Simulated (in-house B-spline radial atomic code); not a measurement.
# Hs⁺: starting-point dependence of G0W0 and RPA

G0W0 and RPA are one-shot methods. How much does the choice of start matter for Hs⁺?

Method: RPA, second order, AC-SOSEX and G0W0 (contour deformation) on a scalar-relativistic mean field, all electrons; no spin-orbit coupling, Breit or QED terms, no two-electron picture change. Code: an in-house B-spline radial atomic code, version 1.

## (1) What is computed

* element: hassium (Z = 108)
* charge: +1
* electrons: 107
* configuration: [Rn] 5f14 6d5 7s2
* next ion, run as well: [Rn] 5f14 6d5 7s1
* Hamiltonian: scalar-relativistic (spin-free one-electron X2C), finite nucleus
* starts: Hartree-Fock, LDA (VWN5), PBE, PBE0, r2SCAN, HSE06, B3LYP, SCAN, TPSS, BHandHLYP, CAM-B3LYP, LC-ωPBE, ωB97X, PBEsol, BLYP, r2SCAN0, exchange-only LDA

Outer shells as boxes (Hund's rule):

Hs+
```
[Rn] core
5f [↑↓][↑↓][↑↓][↑↓][↑↓][↑↓][↑↓]
6d [↑ ][↑ ][↑ ][↑ ][↑ ]
7s [↑↓]
```

## (2) Hartree-Fock start

Settings of the run:

```ini
Z = 108
electrons = 107.0
configuration = [Rn] 5f14 6d5 7s2
hamiltonian = x2c
method = hf
lmax = 9
rms_radius = 5.966643181944908
spin_polarised = True
box_radius = 23.78
intervals = 69
```

On the command line:

```console
python run_gw.py task.json out
```

The settings of every run stand in task.json; they run in order.

Main fields of the result record, rounded:

```text
{
  "status": "converged",
  "energies [hartree]": {
    "mean_field": -42600.94693,
    "exx_total": -42600.94692,
    "exchange": -652.4864007,
    "rpa": -9.804818,
    "rpa_summed": -9.4691257,
    "direct_second_order": -10.965327,
    "second_order_exchange": 2.6637888,
    "sosex": 2.5399234
  },
  "rpa_by_multipole [hartree]": [-1.83107, -3.23223, -1.58748, -1.13795, -0.680438, -0.461947, -0.280349, -0.152522, -0.0685959, -0.0257965, -0.00859782, -0.0018612, -0.000295989],
  "polarisability [bohr^3: independent particles, RPA]": [33.8227, 18.9997],
  "gap [hartree]": 0.3963816,
  "levels [hartree]": [
    {"name": "7s down", "occ": 1, "e": -0.5759834, "sx": -0.4305056, "vxc": -0.4305056, "sc": -0.06603832, "z": 0.9598526, "qp": -0.6430907, "tail": -0.001068988},
    {"name": "7s up", "occ": 1, "e": -0.726321, "sx": -0.6511192, "vxc": -0.6511192, "sc": -0.04051912, "z": 0.9462051, "qp": -0.7681185, "tail": -0.001278361},
    {"name": "6d up", "occ": 1, "e": -0.7608393, "sx": -1.018777, "vxc": -1.018777, "sc": -0.006520464, "z": 0.9392377, "qp": -0.7700315, "tail": -0.002671755},
    {"name": "6d down", "occ": 0, "e": -0.1796018, "sx": -0.2924741, "vxc": -0.2924741, "sc": -0.09363455, "z": 0.9517796, "qp": -0.2753312, "tail": -0.002094825}
  ],
  "ion_energies [hartree]": {
    "mean_field": -42600.38036,
    "exx_total": -42600.38036,
    "exchange": -652.3631066,
    "rpa": -9.733462,
    "rpa_summed": -9.3982554,
    "direct_second_order": -10.854109,
    "second_order_exchange": 2.6481163,
    "sosex": 2.5297817
  }
}
```

Run time: 38 s. Hardware: 1 thread, shared host.

In the record, exx_total is the Hartree-Fock functional on the start's orbitals, rpa_summed the RPA energy up to lmax and rpa the same with the tail beyond it, gap the smallest same-spin excitation energy of the start. For a level, e is the start's value, sx and sc the exchange and correlation self-energies, vxc the start's own term, z the quasi-particle weight, and qp = e + sx − vxc + sc + tail. Deeper levels of weight under 0.85 meet poles of the self-energy and are not shown.

Highest level 7s↓: -15.67 eV in the start, -17.50 eV after G0W0, weight 0.96.

The largest part of the RPA energy comes from multipole 1 (34 % of the sum).

## (3) LDA (VWN5) start

The settings differ from step 2 so:

```diff
@@ -4,3 +4,3 @@
 hamiltonian = x2c
-method = hf
+method = lda,vwn
 lmax = 9
```

Results of the run:

```text
{
  "status": "converged",
  "energies [hartree]": {
    "mean_field": -42590.79451,
    "exx_total": -42600.82476,
    "exchange": -652.0063641,
    "rpa": -10.414868,
    "rpa_summed": -10.072314,
    "direct_second_order": -11.952069,
    "second_order_exchange": 2.8838507,
    "sosex": 2.7037776
  },
  "rpa_by_multipole [hartree]": [-1.95093, -3.47919, -1.68518, -1.20657, -0.712622, -0.482443, -0.29027, -0.157415, -0.0703809, -0.0263815, -0.00875674, -0.00188889, -0.000299559],
  "polarisability [bohr^3: independent particles, RPA]": [57.0978, 24.1498],
  "gap [hartree]": 0.06883747,
  "levels [hartree]": [
    {"name": "7s down", "occ": 1, "e": -0.5372052, "sx": -0.474975, "vxc": -0.4290127, "sc": -0.08250818, "z": 0.9055209, "qp": -0.6668797, "tail": -0.001203893},
    {"name": "6d down", "occ": 0, "e": -0.4683678, "sx": -0.391852, "vxc": -0.6878963, "sc": -0.13566, "z": 0.7798854, "qp": -0.3102329, "tail": -0.002249498}
  ],
  "ion_energies [hartree]": {
    "mean_field": -42590.12204,
    "exx_total": -42600.26257,
    "exchange": -651.8885408,
    "rpa": -10.311567,
    "rpa_summed": -9.9695383,
    "direct_second_order": -11.760706,
    "second_order_exchange": 2.8446072,
    "sosex": 2.6826655
  }
}
```

Run time: 44 s. Hardware: 1 thread, shared host.

The 7s↓ level moves from -14.62 to -18.15 eV (weight 0.91).

## (4) PBE start

The settings differ from step 3 so:

```diff
@@ -4,3 +4,3 @@
 hamiltonian = x2c
-method = lda,vwn
+method = pbe,pbe
 lmax = 9
```

Results of the run:

```text
{
  "status": "converged",
  "energies [hartree]": {
    "mean_field": -42615.65352,
    "exx_total": -42600.83603,
    "exchange": -652.292434,
    "rpa": -10.40811,
    "rpa_summed": -10.065482,
    "direct_second_order": -11.939975,
    "second_order_exchange": 2.8820613,
    "sosex": 2.7028365
  },
  "rpa_by_multipole [hartree]": [-1.94666, -3.47747, -1.68463, -1.2063, -0.712532, -0.482423, -0.290293, -0.157448, -0.0703923, -0.0263859, -0.00875952, -0.00188987, -0.000299779],
  "polarisability [bohr^3: independent particles, RPA]": [57.5282, 24.4963],
  "gap [hartree]": 0.06977844,
  "levels [hartree]": [
    {"name": "7s down", "occ": 1, "e": -0.5183803, "sx": -0.4722301, "vxc": -0.4076283, "sc": -0.08002604, "z": 0.9043157, "qp": -0.6642016, "tail": -0.001193529},
    {"name": "6d down", "occ": 0, "e": -0.4486018, "sx": -0.3903244, "vxc": -0.6665941, "sc": -0.1313873, "z": 0.7312697, "qp": -0.3058238, "tail": -0.002104717}
  ],
  "ion_energies [hartree]": {
    "mean_field": -42615.00217,
    "exx_total": -42600.27366,
    "exchange": -652.1776647,
    "rpa": -10.305139,
    "rpa_summed": -9.9630233,
    "direct_second_order": -11.74938,
    "second_order_exchange": 2.8429064,
    "sosex": 2.6817347
  }
}
```

It took 38 s on 1 thread, shared host.

G0W0 moves 7s↓ down by 3.97 eV, to -18.07 eV.

## (5) PBE0 start

The settings differ from step 4 so:

```diff
@@ -4,3 +4,3 @@
 hamiltonian = x2c
-method = pbe,pbe
+method = pbe0
 lmax = 9
```

Results of the run:

```text
{
  "status": "converged",
  "energies [hartree]": {
    "mean_field": -42613.69834,
    "exx_total": -42600.88504,
    "exchange": -652.3597761,
    "rpa": -10.242216,
    "rpa_summed": -9.9012974,
    "direct_second_order": -11.656108,
    "second_order_exchange": 2.8133331,
    "sosex": 2.6548429
  },
  "rpa_by_multipole [hartree]": [-1.91533, -3.40918, -1.65682, -1.18775, -0.704131, -0.477064, -0.287745, -0.156194, -0.0699429, -0.0262409, -0.00871946, -0.00188294, -0.000298855],
  "polarisability [bohr^3: independent particles, RPA]": [47.5622, 22.2311],
  "gap [hartree]": 0.1537616,
  "levels [hartree]": [
    {"name": "7s down", "occ": 1, "e": -0.5440047, "sx": -0.4660536, "vxc": -0.4303621, "sc": -0.07787409, "z": 0.9289935, "qp": -0.6587602, "tail": -0.001190077},
    {"name": "6d down", "occ": 0, "e": -0.3902431, "sx": -0.3729555, "vxc": -0.5925236, "sc": -0.1362972, "z": 0.835322, "qp": -0.3092738, "tail": -0.002301711}
  ],
  "ion_energies [hartree]": {
    "mean_field": -42613.05872,
    "exx_total": -42600.32134,
    "exchange": -652.2437448,
    "rpa": -10.15013,
    "rpa_summed": -9.8097143,
    "direct_second_order": -11.4958,
    "second_order_exchange": 2.7859641,
    "sosex": 2.6390127
  }
}
```

Wall time 37 s (1 thread, shared host).

The 7s↓ level moves from -14.80 to -17.93 eV (weight 0.93).

## (6) r2SCAN start

The settings differ from step 5 so:

```diff
@@ -4,3 +4,3 @@
 hamiltonian = x2c
-method = pbe0
+method = r2scan
 lmax = 9
```

Results of the run:

```text
{
  "status": "converged",
  "energies [hartree]": {
    "mean_field": -42613.13365,
    "exx_total": -42600.88904,
    "exchange": -652.3711581,
    "rpa": -10.296556,
    "rpa_summed": -9.957773,
    "direct_second_order": -11.77047,
    "second_order_exchange": 2.8379769,
    "sosex": 2.6693118
  },
  "rpa_by_multipole [hartree]": [-1.92744, -3.44144, -1.66564, -1.19241, -0.704662, -0.476921, -0.28706, -0.1557, -0.0695926, -0.0260822, -0.00866213, -0.00186948, -0.000296202],
  "polarisability [bohr^3: independent particles, RPA]": [53.3069, 23.2629],
  "gap [hartree]": 0.08979335,
  "levels [hartree]": [
    {"name": "7s down", "occ": 1, "e": -0.5190524, "sx": -0.4547225, "vxc": -0.3945038, "sc": -0.0790256, "z": 0.9214261, "qp": -0.6594026, "tail": -0.001105889}
  ],
  "ion_energies [hartree]": {
    "mean_field": -42612.50433,
    "exx_total": -42600.32446,
    "exchange": -652.2555228,
    "rpa": -10.199683,
    "rpa_summed": -9.8613964,
    "direct_second_order": -11.594906,
    "second_order_exchange": 2.8045899,
    "sosex": 2.6508307
  }
}
```

Wall time 40 s (1 thread, shared host).

G0W0 moves 7s↓ down by 3.82 eV, to -17.94 eV.

## (7) HSE06 start

The settings differ from step 6 so:

```diff
@@ -4,3 +4,3 @@
 hamiltonian = x2c
-method = r2scan
+method = hse06
 lmax = 9
```

Results of the run:

```text
{
  "status": "converged",
  "energies [hartree]": {
    "mean_field": -42613.35378,
    "exx_total": -42600.88704,
    "exchange": -652.3570433,
    "rpa": -10.256761,
    "rpa_summed": -9.9157474,
    "direct_second_order": -11.686277,
    "second_order_exchange": 2.8226956,
    "sosex": 2.6605243
  },
  "rpa_by_multipole [hartree]": [-1.91656, -3.41691, -1.65957, -1.18935, -0.704677, -0.477399, -0.287889, -0.15627, -0.0699671, -0.0262492, -0.00872173, -0.00188352, -0.000298976],
  "polarisability [bohr^3: independent particles, RPA]": [51.0274, 23.1204],
  "gap [hartree]": 0.1259436,
  "levels [hartree]": [
    {"name": "7s down", "occ": 1, "e": -0.5338654, "sx": -0.468067, "vxc": -0.4210996, "sc": -0.07855369, "z": 0.9214246, "qp": -0.6605754, "tail": -0.001188924},
    {"name": "6d down", "occ": 0, "e": -0.4079218, "sx": -0.3718073, "vxc": -0.607313, "sc": -0.1440907, "z": 0.7284473, "qp": -0.3185134, "tail": -0.00200672}
  ],
  "ion_energies [hartree]": {
    "mean_field": -42612.71245,
    "exx_total": -42600.32375,
    "exchange": -652.2414845,
    "rpa": -10.161441,
    "rpa_summed": -9.8209332,
    "direct_second_order": -11.517633,
    "second_order_exchange": 2.7923681,
    "sosex": 2.6432993
  }
}
```

Run time: 37 s. Hardware: 1 thread, shared host.

The 7s↓ level moves from -14.53 to -17.98 eV (weight 0.92).

## (8) B3LYP start

The settings differ from step 7 so:

```diff
@@ -4,3 +4,3 @@
 hamiltonian = x2c
-method = hse06
+method = b3lyp
 lmax = 9
```

Results of the run:

```text
{
  "status": "converged",
  "energies [hartree]": {
    "mean_field": -42614.19841,
    "exx_total": -42600.87244,
    "exchange": -652.3201779,
    "rpa": -10.276352,
    "rpa_summed": -9.9351741,
    "direct_second_order": -11.713689,
    "second_order_exchange": 2.8261704,
    "sosex": 2.6640106
  },
  "rpa_by_multipole [hartree]": [-1.92324, -3.42302, -1.66209, -1.19129, -0.705718, -0.47804, -0.288192, -0.156403, -0.0700151, -0.026263, -0.00872528, -0.00188377, -0.000298932],
  "polarisability [bohr^3: independent particles, RPA]": [49.9009, 22.8987],
  "gap [hartree]": 0.1397202,
  "levels [hartree]": [
    {"name": "7s down", "occ": 1, "e": -0.5536815, "sx": -0.4674957, "vxc": -0.4384721, "sc": -0.0789776, "z": 0.9248457, "qp": -0.6628747, "tail": -0.001192023},
    {"name": "6d down", "occ": 0, "e": -0.4139613, "sx": -0.3740169, "vxc": -0.6125709, "sc": -0.142758, "z": 0.7684031, "qp": -0.3202902, "tail": -0.002124985}
  ],
  "ion_energies [hartree]": {
    "mean_field": -42613.53416,
    "exx_total": -42600.30845,
    "exchange": -652.200801,
    "rpa": -10.182971,
    "rpa_summed": -9.8423099,
    "direct_second_order": -11.549522,
    "second_order_exchange": 2.7977925,
    "sosex": 2.6477762
  }
}
```

It took 40 s on 1 thread, shared host.

G0W0 moves 7s↓ down by 2.97 eV, to -18.04 eV.

## (9) SCAN start

The settings differ from step 8 so:

```diff
@@ -4,3 +4,3 @@
 hamiltonian = x2c
-method = b3lyp
+method = scan,scan
 lmax = 9
```

Results of the run:

```text
{
  "status": "converged",
  "energies [hartree]": {
    "mean_field": -42614.5764,
    "exx_total": -42600.86327,
    "exchange": -652.3328727,
    "rpa": -10.34109,
    "rpa_summed": -10.000991,
    "direct_second_order": -11.848181,
    "second_order_exchange": 2.8614472,
    "sosex": 2.6854612
  },
  "rpa_by_multipole [hartree]": [-1.93196, -3.45874, -1.67422, -1.19815, -0.707582, -0.478938, -0.288183, -0.156295, -0.0698637, -0.0261866, -0.00869506, -0.00187682, -0.000297659],
  "polarisability [bohr^3: independent particles, RPA]": [55.2826, 23.5423],
  "gap [hartree]": 0.07125141,
  "levels [hartree]": [
    {"name": "7s down", "occ": 1, "e": -0.5298717, "sx": -0.4758486, "vxc": -0.4208318, "sc": -0.08029134, "z": 0.9158428, "qp": -0.6663525, "tail": -0.001172599},
    {"name": "6d down", "occ": 0, "e": -0.4586203, "sx": -0.4023764, "vxc": -0.6871819, "sc": -0.1304553, "z": 0.7749615, "qp": -0.3065112, "tail": -0.002241152}
  ],
  "ion_energies [hartree]": {
    "mean_field": -42613.93249,
    "exx_total": -42600.30203,
    "exchange": -652.220615,
    "rpa": -10.241081,
    "rpa_summed": -9.9014447,
    "direct_second_order": -11.663855,
    "second_order_exchange": 2.8244391,
    "sosex": 2.6653944
  }
}
```

It took 28 s on 1 thread, shared host.

The 7s↓ level moves from -14.42 to -18.13 eV (weight 0.92).

## (10) TPSS start

The settings differ from step 9 so:

```diff
@@ -4,3 +4,3 @@
 hamiltonian = x2c
-method = scan,scan
+method = tpss,tpss
 lmax = 9
```

Results of the run:

```text
{
  "status": "converged",
  "energies [hartree]": {
    "mean_field": -42612.57697,
    "exx_total": -42600.86643,
    "exchange": -652.2796341,
    "rpa": -10.386573,
    "rpa_summed": -10.0446,
    "direct_second_order": -11.906499,
    "second_order_exchange": 2.8738795,
    "sosex": 2.696612
  },
  "rpa_by_multipole [hartree]": [-1.94185, -3.47027, -1.68168, -1.20376, -0.711186, -0.481446, -0.289744, -0.15715, -0.0702539, -0.026334, -0.00874274, -0.00188657, -0.000299161],
  "polarisability [bohr^3: independent particles, RPA]": [56.4922, 24.2365],
  "gap [hartree]": 0.06886388,
  "levels [hartree]": [
    {"name": "7s down", "occ": 1, "e": -0.5115275, "sx": -0.4716979, "vxc": -0.4004663, "sc": -0.07925158, "z": 0.9054447, "qp": -0.663192, "tail": -0.001181385},
    {"name": "6d down", "occ": 0, "e": -0.4426636, "sx": -0.3915312, "vxc": -0.6616834, "sc": -0.128881, "z": 0.7226835, "qp": -0.303458, "tail": -0.002065536}
  ],
  "ion_energies [hartree]": {
    "mean_field": -42611.93384,
    "exx_total": -42600.30393,
    "exchange": -652.1671271,
    "rpa": -10.284833,
    "rpa_summed": -9.9433403,
    "direct_second_order": -11.718797,
    "second_order_exchange": 2.8350474,
    "sosex": 2.6756199
  }
}
```

It took 28 s on 1 thread, shared host.

G0W0 moves 7s↓ down by 4.13 eV, to -18.05 eV.

## (11) BHandHLYP start

The settings differ from step 10 so:

```diff
@@ -4,3 +4,3 @@
 hamiltonian = x2c
-method = tpss,tpss
+method = bhandhlyp
 lmax = 9
```

Results of the run:

```text
{
  "status": "converged",
  "energies [hartree]": {
    "mean_field": -42612.09247,
    "exx_total": -42600.91655,
    "exchange": -652.4062613,
    "rpa": -10.089845,
    "rpa_summed": -9.7507102,
    "direct_second_order": -11.408086,
    "second_order_exchange": 2.7578081,
    "sosex": 2.6133307
  },
  "rpa_by_multipole [hartree]": [-1.88706, -3.34658, -1.63251, -1.17022, -0.695967, -0.471822, -0.285203, -0.154929, -0.0694813, -0.0260898, -0.00867751, -0.00187548, -0.00029783],
  "polarisability [bohr^3: independent particles, RPA]": [41.4475, 20.8229],
  "gap [hartree]": 0.2390861,
  "levels [hartree]": [
    {"name": "7s down", "occ": 1, "e": -0.5785447, "sx": -0.459363, "vxc": -0.4581267, "sc": -0.07509005, "z": 0.9430731, "qp": -0.6560407, "tail": -0.00116966},
    {"name": "6d up", "occ": 1, "e": -0.6590309, "sx": -1.005735, "vxc": -0.9105318, "sc": 0.002710022, "z": 0.8870256, "qp": -0.7540867, "tail": -0.002562092},
    {"name": "7s up", "occ": 1, "e": -0.666822, "sx": -0.6483574, "vxc": -0.5909875, "sc": -0.03258301, "z": 0.8712314, "qp": -0.7579778, "tail": -0.001202933},
    {"name": "5f down", "occ": 1, "e": -2.1609, "sx": -2.738643, "vxc": -2.509734, "sc": 0.1459231, "z": 0.8720256, "qp": -2.250942, "tail": -0.007055925},
    {"name": "6d down", "occ": 0, "e": -0.3394586, "sx": -0.3509174, "vxc": -0.5154329, "sc": -0.1205025, "z": 0.9122981, "qp": -0.2978237, "tail": -0.002378065}
  ],
  "ion_energies [hartree]": {
    "mean_field": -42611.44389,
    "exx_total": -42600.35116,
    "exchange": -652.2853054,
    "rpa": -10.005966,
    "rpa_summed": -9.6673347,
    "direct_second_order": -11.268429,
    "second_order_exchange": 2.7360229,
    "sosex": 2.6001275
  }
}
```

Run time: 35 s. Hardware: 1 thread, shared host.

The 7s↓ level moves from -15.74 to -17.85 eV (weight 0.94).

## (12) CAM-B3LYP start

The settings differ from step 11 so:

```diff
@@ -4,3 +4,3 @@
 hamiltonian = x2c
-method = bhandhlyp
+method = camb3lyp
 lmax = 9
```

Results of the run:

```text
{
  "status": "converged",
  "energies [hartree]": {
    "mean_field": -42616.08964,
    "exx_total": -42600.87085,
    "exchange": -652.3479744,
    "rpa": -10.210718,
    "rpa_summed": -9.8699591,
    "direct_second_order": -11.585031,
    "second_order_exchange": 2.7915492,
    "sosex": 2.6416235
  },
  "rpa_by_multipole [hartree]": [-1.91491, -3.38922, -1.65189, -1.18385, -0.703168, -0.476345, -0.287501, -0.156054, -0.0698989, -0.0262271, -0.00871524, -0.00188216, -0.000298616],
  "polarisability [bohr^3: independent particles, RPA]": [40.1329, 20.2321],
  "gap [hartree]": 0.2564375,
  "levels [hartree]": [
    {"name": "7s down", "occ": 1, "e": -0.6035997, "sx": -0.4682818, "vxc": -0.4899721, "sc": -0.07630888, "z": 0.9448395, "qp": -0.659426, "tail": -0.001207755},
    {"name": "6d up", "occ": 1, "e": -0.6564399, "sx": -0.9990031, "vxc": -0.9001302, "sc": 0.001409379, "z": 0.8935649, "qp": -0.7564899, "tail": -0.002586474},
    {"name": "7s up", "occ": 1, "e": -0.6804599, "sx": -0.6495374, "vxc": -0.6029597, "sc": -0.0333727, "z": 0.8798981, "qp": -0.7616354, "tail": -0.001225184},
    {"name": "5f down", "occ": 1, "e": -2.080405, "sx": -2.733912, "vxc": -2.416608, "sc": 0.1573163, "z": 0.8534732, "qp": -2.247333, "tail": -0.006940624},
    {"name": "6d down", "occ": 0, "e": -0.3471622, "sx": -0.3658889, "vxc": -0.5368889, "sc": -0.1230271, "z": 0.9136096, "qp": -0.3016554, "tail": -0.002466135}
  ],
  "ion_energies [hartree]": {
    "mean_field": -42615.42667,
    "exx_total": -42600.30668,
    "exchange": -652.2272924,
    "rpa": -10.126526,
    "rpa_summed": -9.7862756,
    "direct_second_order": -11.444438,
    "second_order_exchange": 2.770354,
    "sosex": 2.6287768
  }
}
```

It took 36 s on 1 thread, shared host.

Highest level 7s↓: -16.42 eV in the start, -17.94 eV after G0W0, weight 0.94.

## (13) LC-ωPBE start

The settings differ from step 12 so:

```diff
@@ -4,3 +4,3 @@
 hamiltonian = x2c
-method = camb3lyp
+method = lc_wpbe
 lmax = 9
```

Results of the run:

```text
{
  "status": "converged",
  "energies [hartree]": {
    "mean_field": -42615.24989,
    "exx_total": -42600.8483,
    "exchange": -652.3276094,
    "rpa": -10.220966,
    "rpa_summed": -9.8795388,
    "direct_second_order": -11.577082,
    "second_order_exchange": 2.7852867,
    "sosex": 2.6402883
  },
  "rpa_by_multipole [hartree]": [-1.92068, -3.38425, -1.65485, -1.18524, -0.705083, -0.477486, -0.288267, -0.156438, -0.0700537, -0.0262832, -0.00873081, -0.00188566, -0.000298954],
  "polarisability [bohr^3: independent particles, RPA]": [33.8771, 18.0602],
  "gap [hartree]": 0.3533551,
  "levels [hartree]": [
    {"name": "7s down", "occ": 1, "e": -0.631797, "sx": -0.472926, "vxc": -0.5264397, "sc": -0.07422713, "z": 0.9551433, "qp": -0.6537393, "tail": -0.001228777},
    {"name": "6d up", "occ": 1, "e": -0.7088928, "sx": -1.004451, "vxc": -0.9612677, "sc": -0.006068807, "z": 0.9287222, "qp": -0.7608433, "tail": -0.002698334},
    {"name": "7s up", "occ": 1, "e": -0.7278542, "sx": -0.6591178, "vxc": -0.6616252, "sc": -0.03988996, "z": 0.9332898, "qp": -0.7665525, "tail": -0.001315683},
    {"name": "5f down", "occ": 1, "e": -2.104688, "sx": -2.735726, "vxc": -2.448252, "sc": 0.1445846, "z": 0.8791737, "qp": -2.254744, "tail": -0.007166121},
    {"name": "6d down", "occ": 0, "e": -0.2784419, "sx": -0.3647462, "vxc": -0.4714669, "sc": -0.1134311, "z": 0.9364924, "qp": -0.2876614, "tail": -0.002509049}
  ],
  "ion_energies [hartree]": {
    "mean_field": -42614.61644,
    "exx_total": -42600.28522,
    "exchange": -652.2099538,
    "rpa": -10.141562,
    "rpa_summed": -9.8006273,
    "direct_second_order": -11.448213,
    "second_order_exchange": 2.7671634,
    "sosex": 2.6289125
  }
}
```

It took 35 s on 1 thread, shared host.

G0W0 moves 7s↓ down by 0.597 eV, to -17.79 eV.

(Continued in part 2 of 2.)
